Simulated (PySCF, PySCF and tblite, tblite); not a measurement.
# 3,4-difluoroaniline (C6H5F2N): a path driven as rotation about a bond, and NMR exchange

How fast is rotation about a bond in 3,4-difluoroaniline (C6H5F2N) (`Nc1ccc(F)c(F)c1`), and when do the exchanging lines merge?

Programs: PySCF 2.14.0 with density-fitted response routines of our own, and tblite 0.8.0. All values are computed, except where a source is named. Atoms count from 0 throughout.

## (1) The starting structure

14 atoms, charge 0, multiplicity 1; geometry from: force field or distance geometry start.

Bonds of the start (Å): C1–C2 1.40, C1–C8 1.41, C2–C3 1.38, C2–H11 1.10, C3–C4 1.40, C3–H12 1.10, C4–C6 1.39, C4–F5 1.33, C6–C8 1.39, C6–F7 1.34, C8–H13 1.09, N0–C1 1.38, N0–H10 1.03, N0–H9 1.01.

## (2) GFN2-xTB relaxation, start minimum

The job: settings as JSON, then the geometry in Å.

```
{"job": {"xc": "GFN2-xTB", "basis": "xTB", "kind": "relax"}, "charge": 0, "multiplicity": 1}
N     -0.737200    -0.312700    -1.848700
C     -0.091100    -0.548300    -0.648800
C     -0.316300     0.266700     0.472600
C      0.412200     0.125900     1.638300
C      1.422000    -0.835000     1.708200
F      2.128300    -0.977900     2.825300
C      1.706500    -1.611700     0.585100
F      2.705000    -2.509600     0.635900
C      0.976300    -1.468400    -0.583800
H     -0.758100    -1.099500    -2.483700
H     -1.666700     0.111400    -1.749200
H     -1.096000     1.036900     0.424800
H      0.210000     0.745600     2.521000
H      1.240100    -2.068000    -1.450700
```

Command:

```sh
> OMP_NUM_THREADS=1 python ens_run.py task.json out
```

One launch serves the whole session.

What it wrote:

```text
step      E/eV     max force
  0    -755.58614    1.041
  1    -755.62029    0.623
  2    -755.63447    0.406
  3    -755.64430    0.153
  4    -755.64646    0.116
  5    -755.64822    0.089
  6    -755.64953    0.093
  7    -755.65064    0.085
  8    -755.65108    0.047
  9    -755.65131    0.038
 10    -755.65152    0.037
 11    -755.65176    0.045
 12    -755.65192    0.028
 13    -755.65201    0.024
 14    -755.65211    0.031
 15    -755.65225    0.039
 16    -755.65240    0.038
 17    -755.65252    0.042
 18    -755.65261    0.037
 19    -755.65272    0.035
 20    -755.65283    0.032
 21    -755.65292    0.024
 22    -755.65299    0.027
 23    -755.65306    0.025
 24    -755.65313    0.023
 25    -755.65319    0.019
 26    -755.65322    0.012
 27    -755.65324    0.012
 28    -755.65325    0.011
 29    -755.65326    0.007
 30    -755.65327    0.005
 31    -755.65327    0.005
 32    -755.65327    0.004
 33    -755.65327    0.004
 34    -755.65328    0.003
```

Gain 0.067 eV; displacement 0.04 Å root mean square.

## (3) Relaxed scan, rotation

The job: settings as JSON, then the geometry in Å.

```
{"job": {"xc": "GFN2-xTB", "basis": "xTB", "coordinate": [["t", [2, 1, 0, 9], 0.25], ["t", [2, 1, 0, 10], 0.25], ["t", [8, 1, 0, 9], 0.25], ["t", [8, 1, 0, 10], 0.25]], "kind": "drive"}, "charge": 0, "multiplicity": 1}
N     -0.756233    -0.340268    -1.815561
C     -0.065280    -0.528055    -0.644721
C     -0.330359     0.261495     0.477835
C      0.411428     0.120014     1.632345
C      1.431422    -0.813343     1.690414
F      2.150572    -0.949916     2.823604
C      1.702453    -1.603218     0.581746
F      2.687905    -2.518720     0.622964
C      0.964721    -1.468187    -0.576346
H     -0.710697    -1.074974    -2.501036
H     -1.634084     0.147390    -1.759163
H     -1.124142     0.991426     0.436409
H      0.209210     0.726323     2.500570
H      1.198199    -2.094602    -1.422781
```

What it wrote:

```text
point  coordinate     E/eV
  0     14.400     -755.62658
  1     29.100     -755.55677
  2     44.000     -755.46048
  3     59.100     -755.36249
  4     74.400     -755.28857
  5     89.900     -755.26087
  6    105.300     -755.28708
  7    120.600     -755.36082
  8    135.700     -755.45829
  9    150.600     -755.55483
 10    165.300     -755.62596
 11    179.800     -755.65311
```

The highest point is number 5, 8.4 kcal/mol above the first.

## (4) Nudged elastic band, leg 1

The job, as its differences from that of step 3:

```diff
@@ -1,2 +1,2 @@
-{"job": {"xc": "GFN2-xTB", "basis": "xTB", "coordinate": [["t", [2, 1, 0, 9], 0.25], ["t", [2, 1, 0, 10], 0.25], ["t", [8, 1, 0, 9], 0.25], ["t", [8, 1, 0, 10], 0.25]], "kind": "drive"}, "charge": 0, "multiplicity": 1}
+{"job": {"xc": "GFN2-xTB", "basis": "xTB", "kind": "neb"}, "charge": 0, "multiplicity": 1}
 N     -0.756233    -0.340268    -1.815561
```

What it wrote:

```text
image   E - E0 / eV
  0       0.0000
  1       0.1066
  2       0.3028
  3       0.3926
  4       0.2898
  5       0.0946
  6       0.0000
```

The highest point is number 3, 9.1 kcal/mol above the first.

## (5) Saddle search, leg 1

The job: settings as JSON, then the geometry in Å.

```
{"job": {"xc": "GFN2-xTB", "basis": "xTB", "kind": "saddle"}, "charge": 0, "multiplicity": 1}
N     -1.190767     0.098626    -2.044185
C     -0.473104     0.041711    -0.814221
C     -0.831959     0.783444     0.308820
C     -0.104042     0.688230     1.479456
C      0.986553    -0.159783     1.541143
F      1.684876    -0.257560     2.686065
C      1.355724    -0.898410     0.424615
F      2.416706    -1.721371     0.479964
C      0.632816    -0.797449    -0.748779
H     -2.162473    -0.161148    -1.902654
H     -1.185760     1.042944    -2.417367
H     -1.684885     1.445405     0.269318
H     -0.368166     1.263626     2.352264
H      0.924481    -1.368267    -1.614441
```

What it wrote:

```text
step      E/eV     max force
  0    -755.26067   0.0245
  1    -755.26107   0.0046
  2    -755.26107   0.0000
lowest wavenumbers (cm-1): -351.4 133.3 210.8 255.0 310.2 350.3
```

Point group Cs; 1 imaginary mode, 351i cm⁻¹, carried by H10, H9. Steps downhill from it reached both ends.

## (6) Saddle search, other pyramid

The job: settings as JSON, then the geometry in Å.

```
{"job": {"xc": "GFN2-xTB", "basis": "xTB", "kind": "saddle"}, "charge": 0, "multiplicity": 1}
N     -1.184993     0.104702    -2.046264
C     -0.472735     0.042957    -0.813410
C     -0.831585     0.784959     0.309583
C     -0.105332     0.687375     1.481690
C      0.989349    -0.155950     1.540211
F      1.694639    -0.249545     2.681338
C      1.353623    -0.899162     0.424786
F      2.416437    -1.719655     0.477377
C      0.627983    -0.801925    -0.746947
H     -0.572811     0.408029    -2.797475
H     -1.539370    -0.812375    -2.300184
H     -1.686436     1.444689     0.266731
H     -0.374250     1.257136     2.356919
H      0.914845    -1.380610    -1.609172
```

What it wrote:

```text
step      E/eV     max force
  0    -755.22659   0.5693
  1    -755.26832   0.0631
  2    -755.26844   0.0024
lowest wavenumbers (cm-1): -348.0 133.5 210.3 254.5 309.4 351.0
```

Point group Cs; 1 imaginary mode, 348i cm⁻¹, carried by H10, H9. Steps downhill from it reached both ends.

## (7) Shieldings, start: BHandHLYP/pcSseg-1

The job: settings as JSON, then the geometry in Å.

```
{"job": {"kind": "nmr", "xc": "BHandHLYP", "basis": "pcSseg-1", "pop": false}, "charge": 0, "multiplicity": 1}
N     -0.756233    -0.340268    -1.815561
C     -0.065280    -0.528055    -0.644721
C     -0.330359     0.261495     0.477835
C      0.411428     0.120014     1.632345
C      1.431422    -0.813343     1.690414
F      2.150572    -0.949916     2.823604
C      1.702453    -1.603218     0.581746
F      2.687905    -2.518720     0.622964
C      0.964721    -1.468187    -0.576346
H     -0.710697    -1.074974    -2.501036
H     -1.634084     0.147390    -1.759163
H     -1.124142     0.991426     0.436409
H      0.209210     0.726323     2.500570
H      1.198199    -2.094602    -1.422781
```

What it wrote:

```text
coarse grid: 12856 points
cycle   1  E = -485.6281995627  dE =  2.020e+00  |g| = 6.762e-01  |ddm| = 3.766e+00
cycle   2  E = -485.6300132190  dE = -1.814e-03  |g| = 7.335e-01  |ddm| = 1.031e+00
cycle   3  E = -485.7175206790  dE = -8.751e-02  |g| = 7.719e-02  |ddm| = 5.799e-01
cycle   4  E = -485.7186442195  dE = -1.124e-03  |g| = 3.679e-02  |ddm| = 9.897e-02
cycle   5  E = -485.7189673353  dE = -3.231e-04  |g| = 9.120e-03  |ddm| = 3.936e-02
cycle   6  E = -485.7189859097  dE = -1.857e-05  |g| = 2.774e-03  |ddm| = 1.092e-02
cycle   7  E = -485.7189878858  dE = -1.976e-06  |g| = 6.465e-04  |ddm| = 3.106e-03
final grid: 128312 points
cycle   8  E = -485.7694079284  dE = -1.867e-05  |g| = 4.540e-03  |ddm| = 2.278e-02
cycle   9  E = -485.7694075959  dE =  3.325e-07  |g| = 4.994e-03  |ddm| = 7.941e-03
cycle  10  E = -485.7694118714  dE = -4.276e-06  |g| = 3.566e-04  |ddm| = 4.067e-03
cycle  11  E = -485.7694118930  dE = -2.151e-08  |g| = 1.244e-04  |ddm| = 3.899e-04
cycle  12  E = -485.7694118963  dE = -3.357e-09  |g| = 3.539e-05  |ddm| = 1.329e-04
cycle  13  E = -485.7694118966  dE = -3.002e-10  |g| = 1.111e-05  |ddm| = 3.921e-05
converged SCF energy = -485.7694118966

GIAO shielding tensors (ppm)
atom      isotropic    diamagn.    paramagn.     s11        s22        s33       span
  0 N      197.604     318.670    -121.066    163.736    167.704    261.371     97.634
  1 C       32.945     253.615    -220.670    -60.805      6.706    152.934    213.739
  2 C       73.519     255.022    -181.504    -11.968     68.131    164.393    176.361
  3 C       57.898     257.658    -199.761    -34.508     42.190    166.012    200.520
  4 C       33.866     254.426    -220.560    -23.921     31.395     94.124    118.045
  5 F      354.270     473.866    -119.596    298.687    341.454    422.669    123.982
  6 C       23.105     254.690    -231.586    -48.064     24.355     93.023    141.087
  7 F      333.694     475.388    -141.694    263.190    320.402    417.490    154.300
  8 C       78.709     257.156    -178.447     10.551     70.880    154.697    144.146
  9 H       28.472      31.603      -3.131     21.184     27.455     36.776     15.592
 10 H       28.454      32.636      -4.182     21.306     27.148     36.908     15.603
 11 H       25.514      33.292      -7.778     21.429     26.339     28.773      7.343
 12 H       24.545      30.069      -5.524     21.319     25.042     27.273      5.954
 13 H       25.318      30.438      -5.121     21.173     25.487     29.292      8.119
```

Run time: 60 s. Hardware: 1 thread of Intel Xeon at 2.50GHz, shared host; peak memory 0.81 GiB.

This run: HOMO -7.06 eV, LUMO 0.56 eV; dipole 4.48 D.

## (8) Shieldings: BHandHLYP/pcSseg-1

The job: settings as JSON, then the geometry in Å.

```
{"job": {"kind": "nmr", "xc": "BHandHLYP", "basis": "pcSseg-1", "pop": false}, "charge": 0, "multiplicity": 1}
N     -1.219381     0.144151    -2.016390
C     -0.445768     0.016084    -0.826994
C     -0.819571     0.764384     0.282449
C     -0.106035     0.680672     1.463904
C      0.991966    -0.156469     1.544048
F      1.686166    -0.238186     2.692815
C      1.373387    -0.908448     0.440380
F      2.439786    -1.725001     0.509614
C      0.661195    -0.825399    -0.740086
H     -0.640076     0.465507    -2.786143
H     -1.606437    -0.754342    -2.288944
H     -1.677288     1.411657     0.203477
H     -0.387392     1.256853     2.330729
H      0.978814    -1.420836    -1.583676
```

What it wrote:

```text
coarse grid: 12856 points
cycle   1  E = -485.6143938894  dE =  1.964e+00  |g| = 6.982e-01  |ddm| = 3.746e+00
cycle   2  E = -485.6098922409  dE =  4.502e-03  |g| = 7.718e-01  |ddm| = 1.151e+00
cycle   3  E = -485.7102956601  dE = -1.004e-01  |g| = 7.761e-02  |ddm| = 6.416e-01
cycle   4  E = -485.7114346215  dE = -1.139e-03  |g| = 3.597e-02  |ddm| = 9.591e-02
cycle   5  E = -485.7117330473  dE = -2.984e-04  |g| = 1.011e-02  |ddm| = 3.818e-02
cycle   6  E = -485.7117563532  dE = -2.331e-05  |g| = 2.641e-03  |ddm| = 1.295e-02
cycle   7  E = -485.7117581027  dE = -1.750e-06  |g| = 6.535e-04  |ddm| = 3.288e-03
final grid: 128312 points
cycle   8  E = -485.7625472077  dE = -1.821e-05  |g| = 4.575e-03  |ddm| = 1.933e-02
cycle   9  E = -485.7625466989  dE =  5.089e-07  |g| = 5.097e-03  |ddm| = 9.148e-03
cycle  10  E = -485.7625511647  dE = -4.466e-06  |g| = 3.344e-04  |ddm| = 4.509e-03
cycle  11  E = -485.7625511839  dE = -1.922e-08  |g| = 1.323e-04  |ddm| = 3.775e-04
cycle  12  E = -485.7625511877  dE = -3.740e-09  |g| = 3.886e-05  |ddm| = 1.518e-04
cycle  13  E = -485.7625511881  dE = -3.758e-10  |g| = 1.215e-05  |ddm| = 5.288e-05
converged SCF energy = -485.7625511881

GIAO shielding tensors (ppm)
atom      isotropic    diamagn.    paramagn.     s11        s22        s33       span
  0 N      218.345     315.768     -97.422    182.958    216.882    255.197     72.239
  1 C       36.187     255.718    -219.531    -69.119     31.518    146.163    215.282
  2 C       49.657     250.576    -200.919    -51.348     42.225    158.093    209.441
  3 C       60.130     258.940    -198.810    -29.698     43.534    166.555    196.253
  4 C       26.447     253.227    -226.780    -41.083     26.136     94.288    135.371
  5 F      339.255     474.210    -134.955    271.208    322.464    424.092    152.884
  6 C       25.647     254.205    -228.559    -43.976     25.890     95.026    139.002
  7 F      334.765     475.713    -140.948    269.184    322.305    412.806    143.622
  8 C       58.361     255.454    -197.092    -21.915     49.984    147.015    168.930
  9 H       29.311      30.756      -1.445     23.264     26.140     38.529     15.265
 10 H       29.311      30.756      -1.445     23.264     26.140     38.529     15.265
 11 H       24.247      30.996      -6.748     20.716     24.287     27.739      7.023
 12 H       24.444      29.801      -5.357     20.855     25.116     27.361      6.506
 13 H       24.529      31.435      -6.906     20.789     24.013     28.785      7.996
```

It took 57 s on 1 thread of Intel Xeon at 2.50GHz, shared host; peak memory 0.86 GiB.

This run: HOMO -8.19 eV, LUMO 0.30 eV; dipole 2.62 D.

## (9) Single-point energy, saddle of leg 1: BHandHLYP/pcSseg-1

The job: settings as JSON, then the geometry in Å.

```
{"job": {"kind": "sp", "xc": "BHandHLYP", "basis": "pcSseg-1", "pop": false}, "charge": 0, "multiplicity": 1}
N     -1.184993     0.104702    -2.046264
C     -0.472735     0.042957    -0.813410
C     -0.831585     0.784959     0.309583
C     -0.105332     0.687375     1.481690
C      0.989349    -0.155950     1.540211
F      1.694639    -0.249545     2.681338
C      1.353623    -0.899162     0.424786
F      2.416437    -1.719655     0.477377
C      0.627983    -0.801925    -0.746947
H     -2.154053    -0.167688    -1.912776
H     -1.187492     1.052716    -2.410066
H     -1.686436     1.444689     0.266731
H     -0.374250     1.257136     2.356919
H      0.914845    -1.380610    -1.609172
```

What it wrote:

```text
coarse grid: 12856 points
cycle   1  E = -485.6157058413  dE =  1.964e+00  |g| = 6.949e-01  |ddm| = 3.737e+00
cycle   2  E = -485.6150242632  dE =  6.816e-04  |g| = 7.594e-01  |ddm| = 1.109e+00
cycle   3  E = -485.7102577126  dE = -9.523e-02  |g| = 7.694e-02  |ddm| = 6.039e-01
cycle   4  E = -485.7113155502  dE = -1.058e-03  |g| = 3.629e-02  |ddm| = 1.022e-01
cycle   5  E = -485.7116153839  dE = -2.998e-04  |g| = 9.885e-03  |ddm| = 3.899e-02
cycle   6  E = -485.7116376745  dE = -2.229e-05  |g| = 2.582e-03  |ddm| = 1.166e-02
cycle   7  E = -485.7116393336  dE = -1.659e-06  |g| = 6.595e-04  |ddm| = 3.161e-03
final grid: 128312 points
cycle   8  E = -485.7624909485  dE = -1.833e-05  |g| = 4.608e-03  |ddm| = 1.951e-02
cycle   9  E = -485.7624904187  dE =  5.297e-07  |g| = 5.139e-03  |ddm| = 9.005e-03
cycle  10  E = -485.7624949711  dE = -4.552e-06  |g| = 3.338e-04  |ddm| = 4.462e-03
cycle  11  E = -485.7624949901  dE = -1.908e-08  |g| = 1.366e-04  |ddm| = 3.819e-04
cycle  12  E = -485.7624949941  dE = -3.996e-09  |g| = 3.995e-05  |ddm| = 1.429e-04
cycle  13  E = -485.7624949945  dE = -4.086e-10  |g| = 1.221e-05  |ddm| = 5.361e-05
converged SCF energy = -485.7624949945
```

Run time: 27 s. Hardware: 1 thread of Intel Xeon at 2.50GHz, shared host; peak memory 0.63 GiB.

Key values: HOMO -8.20 eV, LUMO 0.41 eV; dipole 3.82 D.

## (10) Barriers, rates and exchange

The job: settings as JSON, then the geometry in Å.

```
{"job": {"smiles": "Nc1ccc(F)c(F)c1", "charge": 0, "mult": 1, "motion": "rotation", "what": "aryl amine", "atoms": [1, 0], "drives": [{"terms": [["t", [2, 1, 0, 9], 0.25], ["t", [2, 1, 0, 10], 0.25], ["t", [8, 1, 0, 9], 0.25], ["t", [8, 1, 0, 10], 0.25]], "by": 180, "n": 12}], "flip": [1, 0], "study": "path", "level": {"kind": "nmr", "xc": "BHandHLYP", "basis": "pcSseg-1"}, "fields": [300, 360, 800], "first": 4, "seed": 403, "kind": "path"}, "charge": 0, "multiplicity": 1}
N     -0.756233    -0.340268    -1.815561
C     -0.065280    -0.528055    -0.644721
C     -0.330359     0.261495     0.477835
C      0.411428     0.120014     1.632345
C      1.431422    -0.813343     1.690414
F      2.150572    -0.949916     2.823604
C      1.702453    -1.603218     0.581746
F      2.687905    -2.518720     0.622964
C      0.964721    -1.468187    -0.576346
H     -0.710697    -1.074974    -2.501036
H     -1.634084     0.147390    -1.759163
H     -1.124142     0.991426     0.436409
H      0.209210     0.726323     2.500570
H      1.198199    -2.094602    -1.422781
```

What it wrote:

```text
stationary points (kcal/mol above the start)
  n  kind          group   xTB      DFT    lowest mode
  0  minimum      C1       0.00     0.00     134.4
  1  saddle       Cs       9.04     4.35    -351.4
  2  saddle       Cs       8.88     4.31    -348.0
  3  minimum      C1       0.00     0.00     134.5

GFN2-xTB energies: T/K, barrier G, reaction G (kcal/mol), k forward, k back (1/s)
 150.00     8.55     0.00        1.7       1.72
 200.00     8.57     0.00   2.94e+03   2.96e+03
 250.00     8.62     0.00    2.6e+05   2.61e+05
 298.15     8.68     0.00   4.68e+06   4.71e+06
 350.00     8.77     0.00   4.32e+07   4.35e+07
 400.00     8.88     0.00   2.12e+08   2.14e+08
 500.00     9.13     0.01   1.96e+09   1.97e+09

BHandHLYP/pcSseg-1 + D3(BJ) energies: T/K, barrier G, reaction G (kcal/mol), k forward, k back (1/s)
 150.00     3.99     0.00   9.17e+06   9.25e+06
 200.00     4.01     0.00   3.31e+08   3.33e+08
 250.00     4.06     0.00   2.86e+09   2.88e+09
 298.15     4.12     0.00   1.15e+10   1.16e+10
 350.00     4.21     0.00   3.34e+10   3.36e+10
 400.00     4.31     0.00   7.16e+10   7.21e+10
 500.00     4.56     0.01   2.07e+11   2.08e+11
```

Barriers by level (kcal/mol; entropies in cal/(mol K)). Zero-point and thermal terms come from xTB in every row. ΔG‡ leaves symmetry out; the rate counts one path and all 2 saddles; effective ΔG‡, where given, is the barrier that would give that rate by Eyring's equation alone:

```
                      level   ΔE‡  with zero-point   ΔH‡   ΔS‡  ΔG‡ (298 K)  ΔE of reaction  k at 298 K (1/s)  effective ΔG‡
                   GFN2-xTB  8.87             8.55  8.23  -1.5         8.68            0.00           4.7e+06           8.35
BHandHLYP/pcSseg-1 + D3(BJ)  4.31             3.98  3.67  -1.5         4.12            0.00           1.2e+10           3.73
```

## (11) Summary of results

```
                             quantity                              value
barrier (BHandHLYP/pcSseg-1 + D3(BJ))   ΔE‡ 4.3, ΔG‡(298 K) 4.1 kcal/mol
                   barrier (GFN2-xTB)                   ΔE‡ 8.9 kcal/mol
                        rate at 298 K                        1.2e+10 s⁻¹
                      end of the path  the start, renumbered or mirrored
```

In words: DFT puts the top 4.3 kcal/mol above the start (xTB: 8.9); the rate from the DFT barrier is 1.2e+10 s⁻¹ at 298 K. An error of 1.4 kcal/mol changes that rate tenfold. No two sites that the motion interchanges differ enough in shielding to show exchange.
